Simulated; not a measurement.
# BSbPd3: a trial structure relaxed, part 2 of 2

Aim: relax BSbPd3 from this start, cubic perovskite type (Pm-3m, No. 221), and see where it ends.

DFT PBE, scalar-relativistic, plane waves, PAW.

## 4. Full relaxation

The input, input.yaml:

```yaml
crystal:
  lattice:
    - [4.9474965162, 0.0, 0.0]
    - [0.0, 4.9474965162, 0.0]
    - [0.0, 0.0, 4.9474965162]
  atoms:
    - { symbol: B, position: [0.0, 0.0, 0.0] }
    - { symbol: Sb, position: [0.5, 0.5, 0.5] }
    - { symbol: Pd, position: [0.0, 0.5, 0.5] }
    - { symbol: Pd, position: [0.5, 0.0, 0.5] }
    - { symbol: Pd, position: [0.5, 0.5, 0.0] }
basis:
  ecutwfc: 420
kpoints:
  mp_grid: { grid: [8, 8, 8] }
hamiltonian:
  xc: pbe
scf:
  occupations: { method: gaussian, width: 0.1 }
output:
  forces: true
  stress: true
  eigenvalues: true
relax:
  adjacent_minimum: "off"
  f_tol: 0.01
  max_steps: 80
  cell: { stress_tol: 0.05 }
```

Started as:

```sh
dft run input.yaml --threads 1 --pin off --max-ram 2560MiB --backend cpu --events-out ev --progress --plain --runs-dir out
```

What it wrote, shortened:

```text
Warning: RAYON_NUM_THREADS=1 ignored (pool sized by the plan → 1); use --threads N
[...]
Pseudopotentials: kind: paw
Pseudopotential: B, paw, valence charge 3, recommended cutoff 420 eV (normal), B.paw
Pseudopotential: Sb, paw, valence charge 15, recommended cutoff 420 eV (normal), Sb.paw
Pseudopotential: Pd, paw, valence charge 18, recommended cutoff 420 eV (normal), Pd.paw
Functional definition: PBE
[...]
Crystal: 5 atoms, lattice volume = 121.103 Å³
Basis set: ecut = 420 eV, 2373 PW (Γ), exchange–correlation on 72×72×72 points (8 copies of the dense FFT grid, shifted against one another)
Bands: 44, of which v1, the nominal top of the filled ones, is band 36 counted from 1 (35 counted from 0)
Symmetry: 48 space group operations
Space group: Pm-3m (ITA 221), of the structure as read, at distance tolerance 4.9e-5 Å
k-points: 35 of 512
[...]
       -0.001427      -0.000000       0.000000
       -0.000000      -0.001427       0.000000
        0.000000       0.000000      -0.001427
  P = ⅓ Tr σ = -0.0014 GPa (-0.014 kbar)
--- Band table (eV; the first three rows and the last of 35) ---
[...]
--- Relaxed structure (3 steps of the walk, 3 accepted, 1 SCFs on fresh bases) ---
  F+E_penalty+E_count = -27552.34156998 eV   max|allowed force component| = 2.217e-29 eV/Å   (the final SCF, on the basis selected at the relaxed cell)
  cell:  # Å, volume = 121.5912 Å³
    - [4.954130221336153, 5.055566104016494e-34, -1.2839532962581572e-34]
    - [5.055566104016494e-34, 4.954130221336153, -1.6049416203226965e-35]
    - [-1.2839532962581572e-34, -1.6049416203226965e-35, 4.954130221336153]
  atoms:
    - { symbol: B, position: [-4.865920416363209e-36, -3.7508136536199794e-37, -4.460427047287337e-37] }
    - { symbol: Sb, position: [0.5, 0.5, 0.5] }
    - { symbol: Pd, position: [1.0137334198195822e-36, 0.5, 0.5] }
    - { symbol: Pd, position: [0.5, 1.3178534470755334e-37, 0.5] }
    - { symbol: Pd, position: [0.5, 0.5, 2.6357068918202555e-37] }
```

Wall time 43 s (1 thread of Arm Neoverse V1, shared host); peak memory 0.46 GiB.

Step by step:

```
step  E - E(step 1) (eV/cell)  largest force component (eV/Å)  pressure (GPa)  volume (Å³)
   1                   0.0000                          0.0000            0.25       121.10
   2                  -0.0002                          0.0000           -0.05       121.70
   3                  -0.0002                          0.0000            0.00       121.59
   4                  -0.0004                          0.0000            0.00       121.59
```

Step 1 is the start. Step 4 repeats the geometry before it on a plane-wave basis chosen anew for that cell, so its energy need not be comparable with the rows above.

|  | before | after | change |
| --- | --- | --- | --- |
| a (Å) | 4.947 | 4.954 | +0.1 % |
| b (Å) | 4.947 | 4.954 | +0.1 % |
| c (Å) | 4.947 | 4.954 | +0.1 % |
| volume (Å³/atom) | 24.22 | 24.32 | +0.4 % |
| shortest distance (Å) | 2.474 | 2.477 | +0.1 % |
| space group (0.01 Å) | Pm-3m | Pm-3m | same |

Forces and stress were held to the start's 48 operations: a distortion of lower symmetry was not tested.

## 5. Results

This closing draws on all 2 parts. Changes of volume or cell count from the first structure of part 1.

Formation energies count from the elements, computed with the same settings in runs not shown here.

| quantity | value |
| --- | --- |
| cell | a = 4.954 Å, b = 4.954 Å, c = 4.954 Å, α = 90.00°, β = 90.00°, γ = 90.00° |
| space group | Pm-3m (No. 221) |
| volume | 24.32 Å³/atom |
| gap on the mesh | none (metal) |
| formation energy from the elements | +1.324 eV/atom |

The space group stayed Pm-3m, and from the first guess the volume went from 14.61 to 24.32 Å³/atom. The formation energy of +1.32 eV/atom is positive, so the elements lie lower than this structure; another structure of the compound can lie lower. The runs treat Sb without spin-orbit coupling.
